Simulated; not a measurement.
# CO2 (CO2-III): the structure under pressure, part 4 of 4

The task, for CO2 (CO2-III): follow the structure under pressure.

DFT PBE, scalar-relativistic, plane waves, PAW.

### Step 5. Cell and atoms relaxed at 40 GPa

It takes the final geometry of step 4.

input.yaml

```yaml
crystal:
  lattice:
    - [2.1752827715, -2.0260958012, 0.0]
    - [2.1752827715, 2.0260958012, 0.0]
    - [0.0, 0.0, 5.7490521695]
  atoms:
    - { symbol: C, position: [0.0, 0.0, 0.0] }
    - { symbol: C, position: [0.5, 0.5, 0.5] }
    - { symbol: O, position: [0.7719400525, 0.2280599475, 0.1211587386] }
    - { symbol: O, position: [0.2280599475, 0.7719400525, 0.8788412614] }
    - { symbol: O, position: [0.7280599475, 0.2719400525, 0.6211587386] }
    - { symbol: O, position: [0.2719400525, 0.7280599475, 0.3788412614] }
scf:
  occupations: { method: fixed }
output:
  forces: true
  stress: true
  eigenvalues: true
  write_density: true
  write_potential: true
  elf: true
  volumetric_format: npy
hamiltonian:
  xc: pbe
basis:
  ecutwfc: 600
kpoints:
  mp_grid: { grid: [6, 6, 5] }
relax:
  f_tol: 0.003
  max_steps: 60
  cell: { stress_tol: 0.03, p_target: 40 }
```

Launch:

```bash
$ dft run input.yaml --threads 3 --pin off --max-ram 8192MiB --backend cpu --events-out ev --progress --plain --runs-dir out
```

The log of the run:

```text
Warning: RAYON_NUM_THREADS=3 ignored (pool sized by the plan → 3); use --threads N
Engine: dft, aarch64-unknown-linux-gnu
Pseudopotentials: kind: paw
Pseudopotential: C, paw, valence charge 4, recommended cutoff 420 eV (normal), C.paw
Pseudopotential: O, paw, valence charge 6, recommended cutoff 420 eV (normal), O.paw
Functional definition: PBE
  parameter kappa = 0.804
  parameter beta = 0.06672455060314922
  exchange = pbe_x(kappa = kappa, mu = beta*pi^2/3)
  correlation = pbe_c(beta = beta)
Crystal: 6 atoms, lattice volume = 50.676 Å³
Basis set: ecut = 600 eV, 1675 PW (Γ), exchange–correlation on 48×48×96 points (8 copies of the dense FFT grid, shifted against one another)
Bands: 22, of which v1, the nominal top of the filled ones, is band 16 counted from 1 (15 counted from 0)
Symmetry: 8 space group operations
Space group: Cmce (ITA 64), of the structure as read, at distance tolerance 3.7e-5 Å
k-points: 39 of 180
Non-local potential: C, projectors of the file, l = 0: 2, l = 1: 2, l = 2: 1
Non-local potential: O, projectors of the file, l = 0: 2, l = 1: 2, l = 2: 1
PAW form: soft (Blöchl's): semilocal exchange-correlation on the pseudo side does not see the compensation charge
PAW one-centre angular grid: C, 110 points (default); XC on 64 Gauss nodes
PAW one-centre angular grid: O, 110 points (default); XC on 64 Gauss nodes
Initial density: superposition of atomic densities (neutral atoms: chi_scale 0, normalization atom), corrected by the library's trained network
Initial wavefunctions: pseudopotential atomic-orbital guess
Functional: x = pbe(κ = 0.804, μ = 0.2195149727645171), c = pbe(β = 0.06672455060314922)
SCF iter   1: F=—  HF=-2767.626258 eV  |F-HF|=—  |Δ(HF+E_count)|=         —  Δρ=1.16e-2  dr2=5.28e-2  ethr=1.77e-3  ⟨swp⟩=4.2  Hψ=3618  notcnv=0  defer=100
preconditioner: auto → none  [insulator: Δε(μ)=5.158 eV  Ē_g=16.986 eV  n_scr=16 (ndim 8)  ℏωp=29.5 eV  f_vac=0.000  ε∞_Penn≈4.0]
SCF iter   2: F=—  HF=-2767.616617 eV  |F-HF|=—  |Δ(HF+E_count)|=   9.64e-3  Δρ=5.90e-3  dr2=1.27e-2  ethr=1.65e-4  ⟨swp⟩=2.2  Hψ=1807  notcnv=0  defer=152
SCF iter   3: F=—  HF=-2767.614090 eV  |F-HF|=—  |Δ(HF+E_count)|=   2.53e-3  Δρ=2.05e-3  dr2=8.42e-4  ethr=3.97e-5  ⟨swp⟩=2.0  Hψ=1466  notcnv=0  defer=156
SCF iter   4: F=—  HF=-2767.614547 eV  |F-HF|=—  |Δ(HF+E_count)|=   4.57e-4  Δρ=6.29e-4  dr2=5.70e-5  ethr=2.63e-6  ⟨swp⟩=2.8  Hψ=1414  notcnv=0  defer=156
SCF iter   5: F=—  HF=-2767.614496 eV  |F-HF|=—  |Δ(HF+E_count)|=   5.06e-5  Δρ=6.93e-5  dr2=6.57e-7  ethr=1.78e-7  ⟨swp⟩=2.5  Hψ=1415  notcnv=0  defer=61
SCF iter   6: F=-2767.614498 eV  HF=-2767.614498 eV  |F-HF|=2.91e-9  |Δ(HF+E_count)|=   1.71e-6  Δρ=8.01e-6  dr2=1.17e-8  ethr=3.13e-10  ⟨swp⟩=14.9  Hψ=7032  notcnv=0
SCF 1 converged in 6 iterations: F = -2767.614498 eV  dr2 = 1.17e-8
relax step   1: F+E_penalty+E_count = -2767.61449805 eV  Δ(F+E_penalty+E_count) = +0.000e0 eV  max|allowed force component| = 9.973e-4 eV/Å  Δτ_max = 0.0000 Å  P = +29.995 GPa  Ω = 50.676 Å³  (6 SCF iters, dr2 threshold 1.00e-7 eV, accepted)
Crystal: 6 atoms, lattice volume = 44.835 Å³
Basis set: ecut = 600 eV, 1505 PW (Γ), exchange–correlation on 48×48×96 points (8 copies of the dense FFT grid, shifted against one another)
Initial density: handed on by an earlier stage of this run
Initial wavefunctions: those handed on with the density
iter 1 solved again at ethr=3.86e-4 eV; its pass at ethr=3.10e-3 eV (dr2=1.23e-1 eV) is discarded
SCF iter   1: F=—  HF=-2766.221378 eV  |F-HF|=—  |Δ(HF+E_count)|=         —  Δρ=1.94e-2  dr2=1.17e-1  ethr=3.86e-4  ⟨swp⟩=1.9  Hψ=4314  notcnv=0  defer=80
preconditioner: auto → none  [insulator: Δε(μ)=4.600 eV  Ē_g=17.433 eV  n_scr=16 (ndim 8)  ℏωp=31.4 eV  f_vac=0.000  ε∞_Penn≈4.2]
SCF iter   2: F=—  HF=-2766.190331 eV  |F-HF|=—  |Δ(HF+E_count)|=   3.10e-2  Δρ=9.45e-3  dr2=1.75e-2  ethr=3.67e-4  ⟨swp⟩=2.0  Hψ=1488  notcnv=0  defer=150
SCF iter   3: F=—  HF=-2766.187144 eV  |F-HF|=—  |Δ(HF+E_count)|=   3.19e-3  Δρ=3.89e-3  dr2=3.83e-3  ethr=5.45e-5  ⟨swp⟩=2.0  Hψ=1483  notcnv=0  defer=155
SCF iter   4: F=—  HF=-2766.186707 eV  |F-HF|=—  |Δ(HF+E_count)|=   4.37e-4  Δρ=1.30e-3  dr2=2.69e-4  ethr=1.20e-5  ⟨swp⟩=2.2  Hψ=1330  notcnv=0  defer=156
SCF iter   5: F=—  HF=-2766.186733 eV  |F-HF|=—  |Δ(HF+E_count)|=   2.63e-5  Δρ=1.77e-4  dr2=4.86e-6  ethr=8.41e-7  ⟨swp⟩=2.6  Hψ=1347  notcnv=0  defer=75
SCF iter   6: F=-2766.186737 eV  HF=-2766.186737 eV  |F-HF|=1.05e-8  |Δ(HF+E_count)|=   3.96e-6  Δρ=1.43e-5  dr2=6.32e-8  ethr=1.87e-9  ⟨swp⟩=15.3  Hψ=7494  notcnv=0
SCF 2 converged in 6 iterations: F = -2766.186737 eV  dr2 = 6.32e-8
relax step   2: F+E_penalty+E_count = -2766.18673745 eV  Δ(F+E_penalty+E_count) = +1.428e0 eV  max|allowed force component| = 1.063e-1 eV/Å  Δτ_max = 0.0394 Å  P = +49.783 GPa  Ω = 44.835 Å³  energy of the carried Pulay correction = +2.582e-3 eV  (6 SCF iters, dr2 threshold 6.00e-7 eV, accepted)
Crystal: 6 atoms, lattice volume = 47.635 Å³
Basis set: ecut = 600 eV, 1585 PW (Γ), exchange–correlation on 48×48×96 points (8 copies of the dense FFT grid, shifted against one another)
iter 1 solved again at ethr=1.12e-4 eV; its pass at ethr=3.10e-3 eV (dr2=3.60e-2 eV) is discarded
SCF iter   1: F=—  HF=-2766.973192 eV  |F-HF|=—  |Δ(HF+E_count)|=         —  Δρ=9.99e-3  dr2=3.49e-2  ethr=1.12e-4  ⟨swp⟩=1.3  Hψ=4531  notcnv=0  defer=80
preconditioner: auto → none  [insulator: Δε(μ)=4.823 eV  Ē_g=17.169 eV  n_scr=16 (ndim 8)  ℏωp=30.4 eV  f_vac=0.000  ε∞_Penn≈4.1]
SCF iter   2: F=—  HF=-2766.964977 eV  |F-HF|=—  |Δ(HF+E_count)|=   8.22e-3  Δρ=5.10e-3  dr2=5.76e-3  ethr=1.09e-4  ⟨swp⟩=2.0  Hψ=1485  notcnv=0  defer=153
SCF iter   3: F=—  HF=-2766.963908 eV  |F-HF|=—  |Δ(HF+E_count)|=   1.07e-3  Δρ=2.00e-3  dr2=1.12e-3  ethr=1.80e-5  ⟨swp⟩=2.0  Hψ=1482  notcnv=0  defer=156
SCF iter   4: F=—  HF=-2766.963844 eV  |F-HF|=—  |Δ(HF+E_count)|=   6.38e-5  Δρ=8.80e-4  dr2=2.13e-4  ethr=3.49e-6  ⟨swp⟩=1.8  Hψ=1035  notcnv=0  defer=94
SCF iter   5: F=—  HF=-2766.963728 eV  |F-HF|=—  |Δ(HF+E_count)|=   1.16e-4  Δρ=1.89e-4  dr2=8.34e-6  ethr=6.65e-7  ⟨swp⟩=2.6  Hψ=1422  notcnv=0  defer=62
SCF iter   6: F=-2766.963730 eV  HF=-2766.963730 eV  |F-HF|=1.04e-7  |Δ(HF+E_count)|=   2.12e-6  Δρ=2.61e-5  dr2=2.71e-7  ethr=1.87e-9  ⟨swp⟩=12.9  Hψ=7373  notcnv=0
SCF 3 converged in 6 iterations: F = -2766.963730 eV  dr2 = 2.71e-7
relax step   3: F+E_penalty+E_count = -2766.96373004 eV  Δ(F+E_penalty+E_count) = -7.770e-1 eV  max|allowed force component| = 3.135e-2 eV/Å  Δτ_max = 0.0196 Å  P = +38.994 GPa  Ω = 47.635 Å³  energy of the carried Pulay correction = +1.302e-3 eV  (6 SCF iters, dr2 threshold 6.00e-7 eV, accepted)
[... 10 lines left out ...]
relax step   4: F+E_penalty+E_count = -2766.93003577 eV  Δ(F+E_penalty+E_count) = +3.369e-2 eV  max|allowed force component| = 4.843e-1 eV/Å  Δτ_max = 0.0046 Å  P = +42.346 GPa  Ω = 47.523 Å³  energy of the carried Pulay correction = +1.352e-3 eV  (5 SCF iters, dr2 threshold 6.00e-7 eV, rejected (line search))
[... 12 lines left out ...]
relax step   5: F+E_penalty+E_count = -2766.92357360 eV  Δ(F+E_penalty+E_count) = +4.016e-2 eV  max|allowed force component| = 2.416e-3 eV/Å  Δτ_max = 0.0007 Å  P = +39.760 GPa  Ω = 47.471 Å³  energy of the carried Pulay correction = +1.375e-3 eV  (8 SCF iters, accepted)
[... 8 lines left out ...]
relax step   6: F+E_penalty+E_count = -2766.90481119 eV  Δ(F+E_penalty+E_count) = +1.876e-2 eV  max|allowed force component| = 3.245e-3 eV/Å  Δτ_max = 0.0004 Å  P = +40.025 GPa  Ω = 47.396 Å³  energy of the carried Pulay correction = +1.409e-3 eV  (4 SCF iters, dr2 threshold 2.62e-7 eV, accepted)
[... 9 lines left out ...]
relax step   7: F+E_penalty+E_count = -2766.90508984 eV  Δ(F+E_penalty+E_count) = -2.787e-4 eV  max|allowed force component| = 1.272e-3 eV/Å  Δτ_max = 0.0006 Å  P = +39.993 GPa  Ω = 47.397 Å³  energy of the carried Pulay correction = +1.408e-3 eV  (5 SCF iters, dr2 threshold 1.96e-8 eV, accepted)
[... 10 lines left out ...]
relax step   8: F+E_penalty+E_count = -2766.90375191 eV  Δ(F+E_penalty+E_count) = +1.338e-3 eV  max|allowed force component| = 2.352e-4 eV/Å  Δτ_max = 0.0000 Å  P = +39.990 GPa  Ω = 47.397 Å³  stress off target by 3.63e-2 GPa  SCF on the basis re-selected at this cell (its energy is not comparable with the rows above)  (6 SCF iters)
[... 9 lines left out ...]
relax step   9: F+E_penalty+E_count = -2766.90301714 eV  Δ(F+E_penalty+E_count) = +7.348e-4 eV  max|allowed force component| = 2.885e-4 eV/Å  Δτ_max = 0.0001 Å  P = +40.000 GPa  Ω = 47.394 Å³  energy of the carried Pulay correction = +1.400e-6 eV  (4 SCF iters, dr2 threshold 3.30e-9 eV, accepted)
iter 1 solved again at ethr=2.28e-8 eV; its pass at ethr=3.10e-3 eV (dr2=7.30e-6 eV) is discarded
SCF iter   1: F=—  HF=-2766.903118 eV  |F-HF|=—  |Δ(HF+E_count)|=         —  Δρ=2.31e-6  dr2=7.36e-10  ethr=2.28e-8  ⟨swp⟩=4.3  Hψ=6373  notcnv=0  defer=151
preconditioner: auto → none  [insulator: Δε(μ)=4.877 eV  Ē_g=17.224 eV  n_scr=16 (ndim 8)  ℏωp=30.5 eV  f_vac=0.000  ε∞_Penn≈4.1]
SCF iter   2: F=—  HF=-2766.903015 eV  |F-HF|=—  |Δ(HF+E_count)|=   1.02e-4  Δρ=1.58e-6  dr2=2.46e-10  ethr=2.30e-12  ⟨swp⟩=4.2  Hψ=2299  notcnv=0  defer=112
SCF iter   3: F=—  HF=-2766.903015 eV  |F-HF|=—  |Δ(HF+E_count)|=  1.59e-10  Δρ=9.02e-7  dr2=6.36e-11  ethr=1.00e-12  ⟨swp⟩=2.9  Hψ=1486  notcnv=0  defer=112
SCF iter   4: F=-2766.903015 eV  HF=-2766.903015 eV  |F-HF|=8.19e-12  |Δ(HF+E_count)|=  1.06e-10  Δρ=2.52e-7  dr2=1.48e-11  ethr=1.00e-12  ⟨swp⟩=11.9  Hψ=5156  notcnv=0
SCF 10 converged in 4 iterations: F = -2766.903015 eV  dr2 = 1.48e-11
relax step  10: F+E_penalty+E_count = -2766.90301520 eV  Δ(F+E_penalty+E_count) = +1.940e-6 eV  max|allowed force component| = 2.808e-4 eV/Å  Δτ_max = 0.0000 Å  P = +40.000 GPa  Ω = 47.394 Å³  stress off target by 3.50e-3 GPa  SCF on the basis re-selected at this cell (its energy is not comparable with the rows above)  (4 SCF iters)
basis re-selected at this cell: Δ(F+E_penalty+E_count) = +1.940e-6 eV, ΔP = -0.000 GPa vs the last step (what re-selecting the basis moved, of the pressure what is left beyond the Pulay correction that the steps carried, after the strain that the cell walked since its last selection, with what the two solves' SCF thresholds leave and, on support functions, any second-order correction that the steps lacked; it is no measure of the basis error at this ecutwfc). This SCF's stress stands 3.50e-3 GPa from its target on what of the cell is left free (relax.cell.stress_tol is 3.00e-2 GPa) and its largest allowed force component is 2.81e-4 eV/Å (relax.f_tol is 3.00e-3 eV/Å): within both
SCF converged after 4 iterations
Free energy (F): -2766.903015 eV
Harris-Foulkes:  -2766.903015 eV  (|F-HF|=8.19e-12)
Internal energy: -2766.903015 eV  (E = F + TS)
E sigma→0 (E₀):  -2766.903015 eV
Fermi energy:    4.847212 eV
--- Per-component energies (eV) ---
  E_band       = -115.977640
  E_kinetic    = 888.662337
  E_local      = -1611.298441  (includes V_loc(G=0)·N_el)
  E_nonlocal   = 253.362045
  E_hartree    = 502.303222
  E_xc         = -387.779781
  E_vxc        = -490.879730  (∫ρ·V_xc dr)
  E_paw        = -834.179453  (= ΣΔE_a)
  E_vpaw       = -160.432855  (= ΣTr[D̂ρ^β])
  E_aug_tail   = 0.002472  (compensation charges beyond the density's cutoff)
  E_ewald      = -1577.975417
  E_smearing   = -0.000000  (= −TS)
  E_closure    = 0.000000  (closes the sum)
  Σ components = -2766.903015   (vs F -2766.903015, Δ=0.00e0)
--- Forces (eV/Å), atoms counted from 1 ---
  atom   1  C     -0.00000000     0.00000000    -0.00000000
  atom   2  C      0.00000000    -0.00000000     0.00000000
  atom   3  O     -0.00000000     0.00011462     0.00028075
  atom   4  O      0.00000000    -0.00011462    -0.00028075
  atom   5  O      0.00000000    -0.00011462     0.00028075
  atom   6  O     -0.00000000     0.00011462    -0.00028075
  max |Σ_I F_I| component: 2.78e-17 eV/Å
--- Stress (GPa, compression-positive) ---
       39.996504       0.000000       0.000000
        0.000000      40.003200       0.000000
        0.000000       0.000000      39.998841
  P = ⅓ Tr σ = 39.9995 GPa (399.995 kbar)
--- Band table (eV; the first three rows and the last of 39) ---
  k-point 0: bands = ["-18.0332", "-17.0763", "-15.9333", "-15.3165", "-2.9054", "-1.3813", "-1.2160", "-0.1102", "1.5101", "1.6900", "1.6992", "1.9395", "2.2603", "2.2851", "3.0695", "3.4515", "9.7239", "10.8331", "11.2918", "12.6959", "13.8309", "15.9878"]
  k-point 1: bands = ["-17.9670", "-17.2170", "-15.8241", "-15.3496", "-2.7998", "-1.6081", "-1.0743", "-0.0552", "1.4900", "1.5304", "1.6297", "1.8353", "2.3653", "2.4501", "3.0834", "3.3487", "9.8733", "11.0738", "11.1358", "13.0357", "13.5265", "15.6361"]
  k-point 2: bands = ["-17.7787", "-17.5035", "-15.6213", "-15.4514", "-2.4991", "-2.0616", "-0.6911", "-0.2331", "1.3406", "1.4739", "1.5917", "1.6950", "2.6365", "2.7574", "2.9385", "3.0859", "10.2600", "10.7386", "11.7821", "12.7327", "13.8507", "14.8100"]
  k-point 38: bands = ["-16.3617", "-16.2477", "-15.9483", "-15.9187", "-3.1319", "-2.8276", "-2.6742", "-2.2524", "-0.6023", "-0.3824", "0.3032", "0.3257", "2.4035", "2.9507", "3.3931", "4.1114", "12.6552", "13.5607", "14.1891", "14.3338", "16.4462", "17.3856"]
--- Relaxed structure (8 steps of the walk, 7 accepted, 2 SCFs on fresh bases) ---
  F+E_penalty+E_count = -2766.90301520 eV   max|allowed force component| = 2.808e-4 eV/Å   (the final SCF, on the basis selected at the relaxed cell)
  cell:  # Å, volume = 47.3937 Å³
    - [2.1139924765596727, -1.9823742901713686, 4.274830302662456e-18]
    - [2.1139924765596727, 1.9823742901713686, -4.274830302662453e-18]
    - [4.4880809374064046e-33, -1.2129842237079854e-17, 5.65460026022251]
  atoms:
    - { symbol: C, position: [-2.8539675089226267e-19, 2.8539675089226277e-19, 9.743712631843493e-20] }
    - { symbol: C, position: [0.5, 0.5, 0.49999999999999994] }
    - { symbol: O, position: [0.7674995494338267, 0.2325004505661733, 0.12296841792277399] }
    - { symbol: O, position: [0.2325004505661733, 0.7674995494338267, 0.8770315820772259] }
    - { symbol: O, position: [0.7325004505661733, 0.2674995494338267, 0.6229684179227741] }
    - { symbol: O, position: [0.2674995494338267, 0.7325004505661733, 0.37703158207722587] }
```

It took 15 s on 3 threads of Arm Neoverse V1, shared host; peak memory 0.38 GiB.

Relaxation path:

```csv
step,E - E(step 1) (eV/cell),largest force component (eV/Å),pressure (GPa),volume (Å³)
1,0.0000,0.0010,29.99,50.68
2,1.4278,0.1063,49.78,44.84
3,0.6508,0.0314,38.99,47.63
4,0.6845,0.4843,42.35,47.52
5,0.6909,0.0024,39.76,47.47
6,0.7097,0.0032,40.03,47.40
7,0.7094,0.0013,39.99,47.40
8,0.7107,0.0002,39.99,47.40
9,0.7115,0.0003,40.00,47.39
10,0.7115,0.0003,40.00,47.39
```

Step 1 is the start. Steps 8, 10 each repeat the geometry before them on a plane-wave basis chosen anew, so the energy can jump there without any move. Step 4 was tried and not accepted.

Lengths and angles in the start's conventional setting:

«Before» is this run's own start.

|  | before | after | change |
| --- | --- | --- | --- |
| a (Å) | 4.351 | 4.228 | -2.8 % |
| b (Å) | 4.052 | 3.965 | -2.2 % |
| c (Å) | 5.749 | 5.655 | -1.6 % |
| volume (Å³/atom) | 8.45 | 7.90 | -6.5 % |
| shortest distance (Å) | 1.157 | 1.155 | -0.2 % |
| space group (0.01 Å) | Cmce | Cmce | same |

The run keeps the 8 symmetry operations of the start, so it could not have lowered the symmetry.

Axes a, b and c in the maps are those of this run's conventional cell (a, b, c = 4.228, 3.965, 5.655 Å).

Density in a lattice plane of the grid's cell (edges 3.96 and 5.65 Å, at 0.000 of the third edge), which holds C and O.

Ten even steps from ' ' (0.07 e/Å³) to '@' (7.38 e/Å³):
```
::....              ..--++++==--
....                --##@@%%**--
                    ::**@@%%++::
                    ..--++==::  
        ....            ....    
    ..--++==::                  
    ::**@@%%++::                
    --##@@%%**--....            
    ..--++++==--::....          
      ....::::::::::::::....    
            ....::--==++++--..  
              ....--**%%@@##--  
                  ::++%%@@**::  
                    ::==++--..  
      ....            ....      
    ::==++--..                  
  ::++%%@@**::                  
..--**%%@@##--                ..
::--==++++--..              ....
::::::::....          ....::::::
```
Columns run along the first of these edges and rows up along the second, over one cell in 16 and 20 even steps from the bottom left corner. Atoms in the plane (fractional): C at (0.00, 0.00), C at (0.50, 0.50), O at (0.23, 0.12), O at (0.77, 0.88), O at (0.27, 0.62), O at (0.73, 0.38).

ELF in the same plane.

Ten even steps from ' ' (0.00) to '@' (0.87):
```
----**##**==::  ..**@@@@####%%##
%%**++--..      --%%@@%%----##@@
##==::          ::%%@@%%**++##%%
--..  ::====::    ==@@@@@@@@@@##
  ..++%%@@@@##--  ..++%%@@@@##--
  ++@@@@@@@@@@##--    ::====::  
::%%@@%%++++##%%##==::          
::%%@@%%----##@@%%**++--..      
..**@@@@####%%##----**##**==::  
  ::**%%%%@@%%--  --%%@@%%%%**::
..  ::==**##**----##%%####@@@@**
::      ..--++**%%@@##----%%@@%%
::          ::==##%%##++++%%@@%%
    ::====::    --##@@@@@@@@@@++
  --##@@@@%%++..  --##@@@@%%++..
--##@@@@@@@@@@==    ::====::  ..
##%%##++**%%@@%%::          ::==
%%@@##----%%@@%%--      ..--++**
--##%%####@@@@**..  ::==**##**--
  --%%@@%%%%**::  ::**%%%%@@%%--
```
Columns run along the first of these edges and rows up along the second, over one cell in 16 and 20 even steps from the bottom left corner. Atoms in the plane (fractional): C at (0.00, 0.00), C at (0.50, 0.50), O at (0.23, 0.12), O at (0.77, 0.88), O at (0.27, 0.62), O at (0.73, 0.38).

Both are smooth fields of the valence electrons: close to the nuclei they are not physical.

Maxima of ELF outside the ion cores: 0.88 beside O, off the lines to its neighbours, 0.6 Å from O; 0.83 on the C–O line, 0.6 Å from C.

### Step 6. Summary of results

What follows sums up all 4 parts.

```
step  volume (Å³/atom)  pressure (GPa)  energy above the lowest (meV/atom)  gap on the mesh (eV)  time
   2             10.66            10.0                                 0.0                  6.26  17 s
   3              9.24            20.0                               127.1                  5.67  16 s
   4              8.45            30.0                               249.6                  5.23  14 s
   5              7.90            40.0                               368.1                  4.88  15 s
```

What this shows: From 10 to 40 GPa the volume falls by 25.9 %, and the gap on the mesh goes from 6.26 eV to 4.88 eV. The space group stays Cmce, which the runs' symmetry holds.

The gaps are Kohn-Sham values of a semilocal functional, not quasiparticle or optical gaps. Such gaps usually fall short of the measured ones.
